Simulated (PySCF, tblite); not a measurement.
**C6H11GeNO: geometry, infrared bands and NMR shifts**

Wanted: the infrared bands and NMR shifts of C6H11GeNO (`C=C[C@H]1[CH2][GeH2][N](C=O)C1`), by calculation.

Computed with tblite 0.8.0 and PySCF 2.14.0, with density-fitted response routines of our own, on a single molecule in the gas phase. Atoms are numbered from 0 throughout.

### 1 The starting structure

20 atoms, charge 0, multiplicity 1; geometry from: force field or distance geometry start.

Bonds of the start (Å): C0–C1 1.34, C1–C2 1.47, C2–C3 1.55, C3–Ge4 1.98, Ge4–N5 1.89, N5–C6 1.42, C6–O7 1.27, N5–C8 1.46, C8–C2 1.49, C0–H9 1.08, C0–H10 1.09, C1–H11 1.09, C2–H12 1.12, C3–H13 1.09, C3–H14 1.09, Ge4–H15 1.54, Ge4–H16 1.51, C6–H17 1.09, C8–H18 1.12, C8–H19 1.12.

### 2 Optimising the geometry with GFN2-xTB

The job: settings as JSON, then the geometry in Å.

```
{"job": {"kind": "relax", "xc": "GFN2-xTB", "basis": "xTB"}, "charge": 0, "multiplicity": 1}
C      3.101400    -0.363800     0.493300
C      2.012900    -0.284600    -0.288600
C      0.698600     0.171000     0.179400
C      0.312300     1.332700    -0.765600
Ge    -1.528200     1.412100    -0.047300
N     -1.649000    -0.463000     0.112300
C     -2.817800    -1.237000     0.330000
O     -3.913400    -0.594900     0.430500
C     -0.273900    -0.937700    -0.025000
H      4.011100    -0.721200     0.043000
H      3.091200    -0.083200     1.544700
H      2.101300    -0.595100    -1.331300
H      0.708000     0.534000     1.235700
H      0.867300     2.245300    -0.572700
H      0.282200     0.981000    -1.797400
H     -1.529300     2.010600     1.367700
H     -2.503400     2.003700    -1.043900
H     -2.782900    -2.323200     0.417500
H     -0.083300    -1.719300     0.760600
H     -0.110600    -1.356500    -1.045900
```

The run is started by

```
> OMP_NUM_THREADS=1 python probes_run.py task.json out
```

One launch serves the whole session: the jobs run in the order shown.

Standard output:

```text
step      E/eV     max force
  0    -743.42145    4.517
  1    -743.74592    3.745
  2    -743.89951    1.055
  3    -743.97976    0.738
  4    -744.10080    0.899
  5    -744.13867    0.504
  6    -744.18872    0.503
  7    -744.22357    0.622
  8    -744.26440    0.403
  9    -744.28186    0.314
 10    -744.29277    0.253
 11    -744.30276    0.253
 12    -744.31285    0.218
 13    -744.31986    0.198
 14    -744.32492    0.193
 15    -744.33030    0.172
 16    -744.33591    0.162
 17    -744.34013    0.128
 18    -744.34253    0.115
 19    -744.34420    0.111
 20    -744.34622    0.109
 21    -744.34878    0.128
 22    -744.35134    0.113
 23    -744.35357    0.103
 24    -744.35574    0.108
 25    -744.35816    0.128
 26    -744.36086    0.144
 27    -744.36332    0.107
 28    -744.36506    0.096
 29    -744.36631    0.093
 30    -744.36748    0.081
 31    -744.36867    0.087
 32    -744.36977    0.077
 33    -744.37073    0.082
 34    -744.37170    0.068
 35    -744.37281    0.080
 36    -744.37398    0.072
 37    -744.37512    0.073
 38    -744.37634    0.083
 39    -744.37787    0.102
 40    -744.37977    0.113
 41    -744.38173    0.104
 42    -744.38334    0.107
 43    -744.38457    0.090
 44    -744.38570    0.085
 45    -744.38673    0.080
 46    -744.38744    0.054
 47    -744.38790    0.056
 48    -744.38835    0.049
 49    -744.38892    0.074
 50    -744.38952    0.069
 51    -744.38995    0.044
 52    -744.39019    0.029
 53    -744.39037    0.029
 54    -744.39057    0.043
 55    -744.39077    0.047
 56    -744.39094    0.035
 57    -744.39108    0.024
 58    -744.39119    0.027
 59    -744.39127    0.028
 60    -744.39135    0.022
 61    -744.39142    0.023
 62    -744.39151    0.023
 63    -744.39159    0.021
 64    -744.39166    0.018
 65    -744.39171    0.017
 66    -744.39175    0.016
 67    -744.39178    0.014
 68    -744.39181    0.014
 69    -744.39183    0.011
 70    -744.39185    0.011
 71    -744.39187    0.010
```

Along the way: (not every step is listed)

```tsv
step	energy from step 0 (eV)	largest force (eV/Å)
0	0.0000	4.5171
1	-0.3245	3.7450
2	-0.4781	1.0552
3	-0.5583	0.7377
4	-0.6793	0.8995
5	-0.7172	0.5043
6	-0.7673	0.5033
7	-0.8021	0.6223
8	-0.8429	0.4027
13	-0.8984	0.1980
18	-0.9211	0.1155
23	-0.9321	0.1027
28	-0.9436	0.0960
33	-0.9493	0.0824
38	-0.9549	0.0829
43	-0.9631	0.0898
48	-0.9669	0.0492
53	-0.9689	0.0292
58	-0.9697	0.0268
63	-0.9701	0.0215
66	-0.9703	0.0158
67	-0.9703	0.0142
68	-0.9704	0.0136
69	-0.9704	0.0111
70	-0.9704	0.0107
71	-0.9704	0.0096
```

Close pairs (by a distance rule), those that changed most:

```tsv
bond	before (Å)	after (Å)	change (Å)
N5–C6	1.419	1.326	-0.093
C6–O7	1.274	1.217	-0.057
C2–C8	1.489	1.538	+0.049
Ge4–H15	1.536	1.500	-0.037
C8–H18	1.124	1.094	-0.030
C1–C2	1.468	1.496	+0.028
C0–C1	1.343	1.319	-0.023
C2–H12	1.117	1.096	-0.021
```

The next job starts from the end point, and lists it.

### 3 Harmonic vibrations with GFN2-xTB

The job: settings as JSON, then the geometry in Å.

```
{"job": {"kind": "ir", "xc": "GFN2-xTB", "basis": "xTB"}, "charge": 0, "multiplicity": 1}
C      3.184002    -0.375171     0.424936
C      2.103102    -0.342329    -0.331137
C      0.747096     0.067714     0.148437
C      0.269495     1.338295    -0.573258
Ge    -1.677200     1.414690    -0.160850
N     -1.590752    -0.429729     0.105164
C     -2.729675    -1.008371     0.459088
O     -3.739624    -0.337044     0.561278
C     -0.297032    -1.037352    -0.082164
H      4.145031    -0.662312     0.034613
H      3.153589    -0.115438     1.470472
H      2.159884    -0.603789    -1.380620
H      0.785616     0.272322     1.224299
H      0.852522     2.197640    -0.251011
H      0.412662     1.228230    -1.650096
H     -2.103461     2.065451     1.121113
H     -2.617076     1.724415    -1.287113
H     -2.706493    -2.093712     0.651616
H     -0.149319    -1.866141     0.616445
H     -0.207516    -1.426692    -1.104248
```

Standard output:

```text
mode    cm-1     km/mol
  1      54.2      0.86
  2      71.1      2.29
  3     104.2      0.26
  4     136.6     21.60
  5     215.8      1.42
  6     244.4      4.97
  7     276.7     22.06
  8     290.6      9.90
  9     322.7      3.48
 10     373.5      1.72
 11     427.0     39.43
 12     495.6     15.67
 13     533.3     10.33
 14     574.7     30.81
 15     601.8    132.81
 16     610.7     44.36
 17     673.9     32.48
 18     702.1     10.00
 19     774.2     54.86
 20     804.7    163.25
 21     883.3      1.86
 22     899.9     11.36
 23     929.7      4.02
 24     948.8      4.53
 25     989.6      3.52
 26    1022.4     16.36
 27    1075.8     44.98
 28    1091.8     20.95
 29    1134.7     29.19
 30    1141.6     26.70
 31    1190.8      3.96
 32    1200.1      6.44
 33    1251.2      2.14
 34    1292.7      0.86
 35    1304.6      7.90
 36    1308.0      0.99
 37    1323.7     11.62
 38    1416.5     35.13
 39    1425.1    116.15
 40    1453.6      2.66
 41    1480.6      0.32
 42    1691.1    622.49
 43    1715.7      4.33
 44    1972.8    179.21
 45    2030.4    436.59
 46    2804.8    163.13
 47    2893.9     35.75
 48    2923.7     46.69
 49    2948.9     47.42
 50    2957.0     37.12
 51    3011.6     23.72
 52    3047.9     38.88
 53    3101.6     21.95
 54    3129.7     48.59
```

Which atoms move in the most intense modes:

```tsv
cm⁻¹	km/mol	atoms
602	132.8	H15 51 %, H16 28 %
774	54.9	H13 31 %, C3 29 %, H14 24 %
805	163.2	H16 49 %, H15 48 %
1425	116.2	N5 40 %, C6 23 %, O7 11 %
1691	622.5	C6 62 %, O7 32 %
1973	179.2	H15 51 %, H16 48 %
2030	436.6	H16 50 %, H15 48 %
2805	163.1	H17 94 %
```

### 4 NMR shieldings: PBE0/pcSseg-1

Settings changed since step 3:

```diff
@@ -1,2 +1,2 @@
-{"job": {"kind": "ir", "xc": "GFN2-xTB", "basis": "xTB"}, "charge": 0, "multiplicity": 1}
+{"job": {"kind": "nmr", "xc": "PBE0", "basis": "pcSseg-1"}, "charge": 0, "multiplicity": 1}
 C      3.184002    -0.375171     0.424936
```

Method: GIAO PBE0/pcSseg-1 NMR shielding, non-relativistic, gas phase.

Standard output:

```text
coarse grid: 75992 points
cycle   1  E = -2441.0922180711  dE =  7.399e-01  |g| = 1.197e+00  |ddm| = 4.157e+00
cycle   2  E = -2440.5596904064  dE =  5.325e-01  |g| = 1.983e+00  |ddm| = 2.298e+00
cycle   3  E = -2441.2362016397  dE = -6.765e-01  |g| = 5.032e-01  |ddm| = 1.902e+00
cycle   4  E = -2441.2809998720  dE = -4.480e-02  |g| = 1.144e-01  |ddm| = 3.896e-01
cycle   5  E = -2441.2827707318  dE = -1.771e-03  |g| = 5.073e-02  |ddm| = 1.062e-01
cycle   6  E = -2441.2832851584  dE = -5.144e-04  |g| = 9.918e-03  |ddm| = 4.164e-02
cycle   7  E = -2441.2833027695  dE = -1.761e-05  |g| = 2.981e-03  |ddm| = 1.001e-02
cycle   8  E = -2441.2833046399  dE = -1.870e-06  |g| = 1.068e-03  |ddm| = 2.786e-03
final grid: 161584 points
cycle   9  E = -2441.2833480237  dE =  5.458e-07  |g| = 2.015e-03  |ddm| = 3.498e-03
cycle  10  E = -2441.2833453815  dE =  2.642e-06  |g| = 4.017e-03  |ddm| = 4.659e-03
cycle  11  E = -2441.2833489251  dE = -3.544e-06  |g| = 3.313e-04  |ddm| = 3.090e-03
cycle  12  E = -2441.2833489471  dE = -2.192e-08  |g| = 3.900e-05  |ddm| = 2.597e-04
cycle  13  E = -2441.2833489474  dE = -3.292e-10  |g| = 1.258e-05  |ddm| = 4.189e-05
converged SCF energy = -2441.2833489474

GIAO shielding tensors (ppm)
atom      isotropic    diamagn.    paramagn.     s11        s22        s33       span
  0 C       64.771     252.757    -187.986    -47.048     82.842    158.518    205.566
  1 C       37.031     255.193    -218.162    -84.456     51.968    143.582    228.037
  2 C      134.647     247.950    -113.303    114.254    129.699    159.986     45.733
  3 C      167.335     252.215     -84.880    152.893    161.966    187.146     34.252
  4 Ge    1407.972    2757.116   -1349.144   1333.298   1402.521   1488.097    154.800
  5 N      125.249     335.366    -210.117     26.276    111.153    238.318    212.042
  6 C       19.626     245.401    -225.775    -59.431     27.713     90.596    150.028
  7 O     -107.651     401.483    -509.134   -364.815   -213.289    255.150    619.966
  8 C      137.080     245.479    -108.400    117.226    135.415    158.598     41.372
  9 H       26.402      27.845      -1.443     23.278     25.182     30.745      7.467
 10 H       26.203      31.615      -5.412     22.311     25.295     31.003      8.692
 11 H       25.769      31.468      -5.698     22.755     24.791     29.762      7.007
 12 H       29.179      34.856      -5.677     26.391     26.743     34.404      8.013
 13 H       30.551      31.428      -0.877     25.768     28.322     37.562     11.794
 14 H       30.864      32.101      -1.238     25.774     29.276     37.541     11.768
 15 H       26.527      30.062      -3.535     20.254     20.898     38.430     18.176
 16 H       26.554      29.581      -3.027     20.092     20.796     38.775     18.683
 17 H       23.252      27.435      -4.184     19.602     22.818     27.336      7.734
 18 H       28.124      32.127      -4.003     23.848     27.469     33.055      9.207
 19 H       28.929      32.220      -3.291     23.998     27.702     35.085     11.087
```

It took 2.9 min on 1 thread of AMD EPYC, shared host; peak memory 1.1 GiB.

Shifts follow as δ = σ(reference) − σ, with reference shieldings (ppm) from runs at the same level and on the same kind of geometry: 1H TMS 31.72, 13C TMS 186.9, 15N NH3 267.7, 17O H2O 336.1, 73Ge GeMe4 1331. The references are single molecules in the gas phase, so shifts against H2O, NH3, PH3, H3PO4 or CFCl3 are not on the usual liquid scales and can be off by tens of ppm.

```tsv
atoms	environment	σ (ppm)	δ (ppm)
C6	amide carbonyl carbon	19.6	167.3
C1	alkene CH	37.0	149.9
C0	terminal =CH2 carbon	64.8	122.2
C2	allylic sp3 CH	134.6	52.3
C8	sp3 CH2 bonded to N	137.1	49.8
C3	sp3 CH2 bonded to Ge	167.3	19.6
H17	hydrogen on an amide carbonyl carbon	23.25	8.47
H11	hydrogen on an alkene CH	25.77	5.95
H10	hydrogen on a terminal =CH2 carbon	26.20	5.51
H9	hydrogen on a terminal =CH2 carbon	26.40	5.32
H15	hydrogen on a germanium bonded to C, N, in a 5-membered ring	26.53	5.19
H16	hydrogen on a germanium bonded to C, N, in a 5-membered ring	26.55	5.16
H18	hydrogen on an sp3 CH2 bonded to N	28.12	3.59
H19	hydrogen on an sp3 CH2 bonded to N	28.93	2.79
H12	hydrogen on an allylic sp3 CH	29.18	2.54
H13	hydrogen on an sp3 CH2 bonded to Ge	30.55	1.17
H14	hydrogen on an sp3 CH2 bonded to Ge	30.86	0.85
Ge4	germanium bonded to C, N, 2 H, in a 5-membered ring	1408	-77
N5	amide-type nitrogen	125.2	142.5
O7	amide-type carbonyl oxygen	-107.7	443.7
```

Charges from the same density, by scheme (e):

```tsv
atoms	Mulliken	IAO	Hirshfeld	ESP fit
C0	-0.13	-0.32	-0.10	-0.45
C1	-0.14	-0.13	-0.04	-0.20
C2	-0.36	-0.10	-0.03	0.41
C3	-0.41	-0.51	-0.15	-0.63
Ge4	0.65	0.74	0.39	0.51
N5	-0.86	-0.41	-0.14	-0.09
C6	0.46	0.30	0.12	0.32
O7	-0.46	-0.50	-0.29	-0.52
C8	0.20	-0.15	-0.02	-0.49
```

Mayer bond orders: C0–C1 1.99, C1–C2 0.99, C2–C3 0.98, C3–Ge4 0.93, Ge4–N5 0.67, N5–C6 1.20, C6–O7 1.81, N5–C8 0.88, C8–C2 0.97.

Ring of atoms C2, C3, Ge4, N5, C8: NICS(0) -6.3, NICS(1) -3.5, NICS(1)zz -1.1 ppm (means of both faces).

### 5 What came out

| quantity | value |
| --- | --- |
| strongest single infrared mode (GFN2-xTB) | 1691 cm⁻¹, 622 km/mol |
| zero-point energy (GFN2-xTB) | 96.2 kcal/mol |
| 13C shifts against TMS (PBE0/pcSseg-1) | 167.3, 149.9, 122.2, 52.3, 49.8, 19.6 ppm |
| 1H shifts against TMS (PBE0/pcSseg-1) | 8.47, 5.95, 5.51, 5.32, 5.19, 5.16, 3.59, 2.79, 2.54, 1.17, 0.85 ppm |
| 73Ge shifts against GeMe4 (PBE0/pcSseg-1) | -77 ppm |
| 15N shifts against NH3 (PBE0/pcSseg-1) | 142.5 ppm |
| 17O shifts against H2O (PBE0/pcSseg-1) | 443.7 ppm |

In words: Relaxing lowered the energy by 0.970 eV in 71 steps; the close pair that moved most is N5–C6, from 1.419 to 1.326 Å. No mode is imaginary among the 54: a minimum at this level. The strongest single mode, at 1691 cm⁻¹, moves mainly C6 and O7. GFN2-xTB is a fitted tight-binding method: band positions and strengths are rough. Its intensities can rank the bands wrongly. C6 (amide carbonyl carbon) lies farthest downfield among carbon, at 167.3 ppm; it is a carbonyl in resonance with an O or N lone pair, the region of acids, esters and amides. At PBE0/pcSseg-1: The widest tensor belongs to O7: span 620 ppm, with a paramagnetic part of -509 ppm. Spin-orbit coupling is left out, which matters for shieldings and couplings at and beside the heavy atoms.
